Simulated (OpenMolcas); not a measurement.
# C2H4ClSi (SMILES C=C[SiH]Cl), step by step, part 2 of 4

OpenMolcas 26.06. Earlier steps stand in the parts before.

## Step 4: The energy along one coordinate at CASPT2(3,3)/ANO-R1 (sfX2C, RICD fitting, ipea shift 0.25 Eh, pt2 variant SS) (run 3)

The input, step3.input:

```
>>> COPY $CurrDir/step2.RasOrb $Project.RasOrb
>>> ForEach K in (1, 2, 3, 4, 5, 6, 7, 8, 9)

&GATEWAY
 Coord=$CurrDir/point$K.xyz
 Basis=ANO-R1
 Group=NoSym
 RICD

&SEWARD

&RASSCF
 FileOrb=$Project.RasOrb
 Spin=2
 Nactel=3 0 0
 Inactive=22
 Ras2=3
 OrbListing=Nothing
 OrbAppear=Compact

&CASPT2
 Imaginary=0.2
 Frozen=12
>>> EndDo
```

Run with:

```sh
$ export MOLCAS_MEM=1860
$ pymolcas step3.input > step3.log
```

Output:

```text
--- Start Module: gateway ---

                                              &GATEWAY

                       available to each process: 1.9 GB of memory, 1 thread

++    Symmetry information:
      ---------------------

                    Character Table for C1

                             E
                    a        1  x, y, xy, Rz, z, xz, Ry, yz, Rx, I
--

++    Basis set information:
      ----------------------

      Basis set label: C.ANO-R...3S2P1D.

      Electronic valence basis set:
      ------------------
      Associated Effective Charge   6.000000 au
      Associated Actual Charge      6.000000 au
      Nuclear Model: Finite nucleus - Gaussian distribution
        Gaussian exponent, Xi/bohr**(-2):  6.80775E+08

      Shell  nPrim  nBasis  Cartesian Spherical Contaminant
         s      12       3        X
         p       7       2        X
         d       3       1                 X

      Basis set label: SI.ANO-R...4S3P1D.

      Electronic valence basis set:
      ------------------
      Associated Effective Charge  14.000000 au
      Associated Actual Charge     14.000000 au
      Nuclear Model: Finite nucleus - Gaussian distribution
        Gaussian exponent, Xi/bohr**(-2):  4.34677E+08

      Shell  nPrim  nBasis  Cartesian Spherical Contaminant
         s      16       4        X
         p      11       3        X
         d       7       1                 X

      Basis set label: CL.ANO-R...4S3P1D.

      Electronic valence basis set:
      ------------------
      Associated Effective Charge  17.000000 au
      Associated Actual Charge     17.000000 au
      Nuclear Model: Finite nucleus - Gaussian distribution
        Gaussian exponent, Xi/bohr**(-2):  3.84638E+08

      Shell  nPrim  nBasis  Cartesian Spherical Contaminant
         s      17       4        X
         p      11       3        X
         d       7       1                 X

      Basis set label: H.ANO-R...2S1P.

      Electronic valence basis set:
      ------------------
      Associated Effective Charge   1.000000 au
      Associated Actual Charge      1.000000 au
      Nuclear Model: Finite nucleus - Gaussian distribution
        Gaussian exponent, Xi/bohr**(-2):  2.12482E+09

      Shell  nPrim  nBasis  Cartesian Spherical Contaminant
         s       7       2        X
         p       4       1        X
--

++    Molecular structure info:
      -------------------------

                    ************************************************
                    **** Cartesian Coordinates / bohr, angstrom ****
                    ************************************************

     Center  Label                x              y              z                     x              y              z
        1      C1               0.932415       1.831651      -1.087203              0.493413       0.969268      -0.575323
        2      C2               0.897456      -0.235142       0.358627              0.474913      -0.124432       0.189777
        3      SI3             -1.707557      -1.214338       1.789760             -0.903600      -0.642600       0.947100
[... 4 lines of this table left out ...]
        8      H8              -3.999227      -0.149477       0.550855             -2.116300      -0.079100       0.291500

                    ***************************************
                    *    InterNuclear Distances / bohr    *
                    ***************************************

               1 C1            2 C2            3 SI3           4 CL4           5 H5            6 H6
    1 C1       0.000000
    2 C2       2.522554        0.000000
    3 SI3      4.952213        3.129385        0.000000
    4 CL4      8.033877        5.811363        3.891494        0.000000
    5 H5       2.053444        4.006408        5.346476        8.718145        0.000000
    6 H6       2.052408        4.008537        6.859334        9.666250        3.483535        0.000000
    7 H7       3.953985        2.055811        4.494635        6.111072        5.809905        4.611520
    8 H8       5.561403        4.901203        2.814350        5.495474        4.885462        7.602796

               7 H7            8 H8
    7 H7       0.000000
    8 H8       6.748221        0.000000

                    *******************************************
                    *    InterNuclear Distances / angstrom    *
                    *******************************************

               1 C1            2 C2            3 SI3           4 CL4           5 H5            6 H6
    1 C1       0.000000
    2 C2       1.334878        0.000000
    3 SI3      2.620598        1.655999        0.000000
    4 CL4      4.251345        3.075241        2.059290        0.000000
    5 H5       1.086636        2.120100        2.829233        4.613444        0.000000
    6 H6       1.086087        2.121227        3.629803        5.115159        1.843407        0.000000
    7 H7       2.092359        1.087888        2.378458        3.233840        3.074469        2.440312
    8 H8       2.942968        2.593605        1.489290        2.908080        2.585275        4.023227

               7 H7            8 H8
    7 H7       0.000000
    8 H8       3.571005        0.000000

[... 152 lines left out ...]
      Convergence after 15 iterations
[... 12 lines left out ...]
      conf/sym  111     Coeff  Weight
[... 14 lines left out ...]
      RASSCF energy for state  1                   -828.56963752
[... 42 lines left out ...]
      Dipole Moment (debye):
[... 129 lines left out ...]
      Imaginary shift                            0.20
[... 51 lines left out ...]
      Total energy:            -829.0485871450
[... 299 lines left out ...]
                                         RASSCF iterations: Energy and convergence statistics
[... 21 lines left out ...]
      energy=    -828.594206
[... 11 lines left out ...]
++    Final optimization conditions:
[... 17 lines left out ...]
      Von Neumann Entropy (Root   1) =  0.56186
[... 116 lines left out ...]
 ###    WARNING: User changed nr of frozen orbitals.                         ###
[... 89 lines left out ...]
      Reference energy:        -828.5942055501
[... 236 lines left out ...]
      Nuclear repulsion energy =  177.87049580
[... 88 lines left out ...]
      printout of CI-coefficients larger than  0.05 for root  1
[... 9 lines left out ...]
      *                                                    Final results                                                     *
[... 19 lines left out ...]
::    RASSCF root number  1 Total energy:   -828.58971126
[... 105 lines left out ...]
      Spin density orbitals for root   1 are written to the SPDORB.1 file
[... 99 lines left out ...]
  FINAL CASPT2 RESULT:
[... 30 lines left out ...]
::    CASPT2 Root  1     Total energy:   -829.06318503
[... 293 lines left out ...]
      Note: transformation to natural orbitals
[... 9 lines left out ...]
      Natural orbitals and occupation numbers for root  1
[... 20 lines left out ...]
      Final state energy(ies):
[... 107 lines left out ...]
      Natural orbitals for root   1 are written to the RASORB.1 file
[... 72 lines left out ...]
 Compute H0 matrices for state    1
[... 34 lines left out ...]
      Reference weight:           0.83921
[... 309 lines left out ...]
      Convergence after 11 iterations
[... 12 lines left out ...]
      conf/sym  111     Coeff  Weight
[... 18 lines left out ...]
      RASSCF energy for state  1                   -828.52327495
[... 42 lines left out ...]
      Dipole Moment (debye):
[... 129 lines left out ...]
      Imaginary shift                            0.20
[... 49 lines left out ...]
      Total energy:            -828.9932188810
[... 300 lines left out ...]
                                         RASSCF iterations: Energy and convergence statistics
[... 21 lines left out ...]
      energy=    -828.494331
[... 13 lines left out ...]
++    Final optimization conditions:
[... 17 lines left out ...]
      Von Neumann Entropy (Root   1) =  0.88457
[... 116 lines left out ...]
 ###    WARNING: User changed nr of frozen orbitals.                         ###
[... 87 lines left out ...]
      Reference energy:        -828.4943314803
[... 236 lines left out ...]
      Nuclear repulsion energy =  150.60189948
[... 88 lines left out ...]
      printout of CI-coefficients larger than  0.05 for root  1
[... 9 lines left out ...]
      *                                                    Final results                                                     *
[... 19 lines left out ...]
::    RASSCF root number  1 Total energy:   -828.49303311
[... 106 lines left out ...]
      Spin density orbitals for root   1 are written to the SPDORB.1 file
[... 97 lines left out ...]
  FINAL CASPT2 RESULT:
[... 30 lines left out ...]
::    CASPT2 Root  1     Total energy:   -828.95358824
[... 293 lines left out ...]
      Note: transformation to natural orbitals
[... 8 lines left out ...]
      Natural orbitals and occupation numbers for root  1
[... 20 lines left out ...]
      Final state energy(ies):
[... 108 lines left out ...]
      Natural orbitals for root   1 are written to the RASORB.1 file
[... 72 lines left out ...]
 Compute H0 matrices for state    1
[... 33 lines left out ...]
      Reference weight:           0.84199
[... 308 lines left out ...]
      Convergence after  9 iterations
[... 12 lines left out ...]
      conf/sym  111     Coeff  Weight
[... 14 lines left out ...]
      RASSCF energy for state  1                   -828.49378945
[... 42 lines left out ...]
      Dipole Moment (debye):
[... 58 lines left out ...]
      NBO located      0.998 non-bonded electrons on atom SI3
      NBO located      0.999 non-bonded electrons on atom SI3
      NBO located      1.000 non-bonded electrons on atom SI3
      NBO located      1.000 non-bonded electrons on atom SI3
      NBO located      0.962 non-bonded electrons on atom CL4
      NBO located      1.017 non-bonded electrons on atom CL4
      NBO located      0.998 non-bonded electrons on atom CL4
      NBO located      1.000 non-bonded electrons on atom CL4
      NBO located      1.000 non-bonded electrons on atom CL4
      NBO located      1.000 non-bonded electrons on atom CL4
      NBO located      1.000 non-bonded electrons on atom CL4
      The remaining    7.913 electrons are to be considered as diffuse
--

--

      Average orbitals are written to the RASORB file
      Natural orbitals for root   1 are written to the RASORB.1 file
      Spin density orbitals for root   1 are written to the SPDORB.1 file

--- Stop Module: rasscf /rc=_RC_ALL_IS_WELL_ ---
--- Module rasscf spent 1 second ---

--- Start Module: caspt2 ---

                                              &CASPT2

                       available to each process: 1.9 GB of memory, 1 thread

 ###############################################################################
 ###    WARNING: User changed nr of frozen orbitals.                         ###
 ###############################################################################

++    Wave function specifications:
      -----------------------------

      Number of closed shell electrons          20
      Number of electrons in active shells       3
      Max number of holes in RAS1 space          0
      Max number of electrons in RAS3 space      0
      Number of inactive orbitals               10
      Number of active orbitals                  3
      Number of secondary orbitals              59
      Spin quantum number                      0.5
      State symmetry                             1
      Number of CSFs                             8
      Number of CASSCF root(s) available         1
      CASPT2 state passed to geometry opt.       1
      A file JOBMIX will be created
      This is a CASSCF or RASSCF reference function
--

++    Orbital specifications:
      -----------------------

      Symmetry species                           1
                                                 a
      Frozen orbitals                           12
      Inactive orbitals                         10
      Active orbitals                            3
      Secondary orbitals                        59
      Deleted orbitals                           0
      Number of basis functions                 84
--

++    CASPT2 specifications:
      ----------------------

      Type of calculation                        SS-CASPT2
      Fock operator                              state-specific
      IPEA shift                                 0.25
      Real shift                                 0.00
      Imaginary shift                            0.20
      The input orbitals will be transformed to quasi-canonical
--

--------------------------------------------------------------------------------
 Estimated memory requirements:
  POLY3 :                   250248
  RHS:                      465436
  SIGMA :                   462400
  PRPCTL:                        0
 Available workspace:    232485872

++ CASPT2 computation for group   1

********************************************************************************
 Multi-State initialization phase begins for group   1
--------------------------------------------------------------------------------
********************************************************************************
 Compute H0 matrices for state    1
--------------------------------------------------------------------------------
--------------------------------------------------------------------------------
 H0 matrices have been computed.

********************************************************************************
  CASPT2 EQUATION SOLUTION
--------------------------------------------------------------------------------

  Total nr of CASPT2 parameters:
   Before reduction:      325176
   After  reduction:      317279

 Variance of |WF0>:       1.2601883596

 The contributions to the second order correlation energy in atomic units.
-----------------------------------------------------------------------------------------------------------------------------
  IT.      VJTU        VJTI        ATVX        AIVX        VJAI        BVAT        BJAT        BJAI        TOTAL       RNORM
-----------------------------------------------------------------------------------------------------------------------------
   1    -0.000004   -0.000236   -0.000008   -0.007929   -0.016459   -0.008531   -0.047768   -0.373089   -0.454024    0.004480
   2    -0.000004   -0.000250   -0.000008   -0.008006   -0.016548   -0.008649   -0.047868   -0.373323   -0.454655    0.000725
   3    -0.000004   -0.000252   -0.000008   -0.008000   -0.016546   -0.008645   -0.047852   -0.373304   -0.454611    0.000155
   4    -0.000004   -0.000253   -0.000008   -0.007999   -0.016545   -0.008643   -0.047850   -0.373298   -0.454600    0.000034
   5    -0.000004   -0.000252   -0.000008   -0.008000   -0.016545   -0.008643   -0.047851   -0.373299   -0.454601    0.000006
-----------------------------------------------------------------------------------------------------------------------------

  FINAL CASPT2 RESULT:

      Reference energy:        -828.4937894541
      E2 (Non-variational):      -0.4546018176
      Shift correction:          -0.0035138662
      E2 (Variational):          -0.4581156838
      Total energy:            -828.9519051379
      Residual norm:              0.0000009299
      Reference weight:           0.84223

      Contributions to the CASPT2 correlation energy
      Active & Virtual Only:         -0.0086508628
      One Inactive Excited:          -0.0558539227
      Two Inactive Excited:          -0.3900970321

++ Denominators, etc.
--------------------------------------------------------------------------------------------------------------
 Report on small energy denominators, large coefficients, and large energy contributions.
CASE  SYMM ACTIVE-MIX  NON-ACTIVE INDICES          DENOMINATOR     RHS VALUE       COEFFICIENT     CONTRIBUTION
VJTU     1  Mu1.0001  In1.022                       0.26939078     -0.00002509      0.00013359     -0.00000000
BVATP    1  Mu1.0002  Se1.032 Se1.026               1.17629238     -0.03215756      0.02587653     -0.00083213
BVATP    1  Mu1.0002  Se1.032 Se1.032               1.28599617      0.04389057     -0.03315759     -0.00145531
[... 12 lines of this table left out ...]
BJAIM    1  Se1.030 In1.017 Se1.056 In1.022         2.15792658      0.05596567     -0.02590927     -0.00145003
--

   (Skipping property calculation,
    use PROP keyword to activate)
--

  Total CASPT2 energies:
::    CASPT2 Root  1     Total energy:   -828.95190514

  A NEW JOBIPH FILE NAMED 'JOBMIX' IS PREPARED.
********************************************************************************
--- Stop Module: caspt2 /rc=_RC_ALL_IS_WELL_ ---

>>> END FOREACH

.##################.
.# Happy landing! #.
.##################.

    Timing: Wall=46.13 User=40.66 System=5.23
```

It took 47 s on 1 thread of Intel Xeon 6975P-C (Granite Rapids), shared host; peak memory 0.08 GiB.

The scan, from its lowest point:

| Si3–C2 (Å) | energy (kJ/mol) |
| --- | --- |
| 1.656 | 55.8 |
| 1.841 | 0.0 |
| 2.025 | 17.5 |
| 2.301 | 92.9 |
| 2.669 | 201.2 |
| 3.129 | 286.7 |
| 3.681 | 305.2 |
| 4.417 | 308.0 |
| 5.522 | 309.6 |

(Part 2 of 4 ends here.)
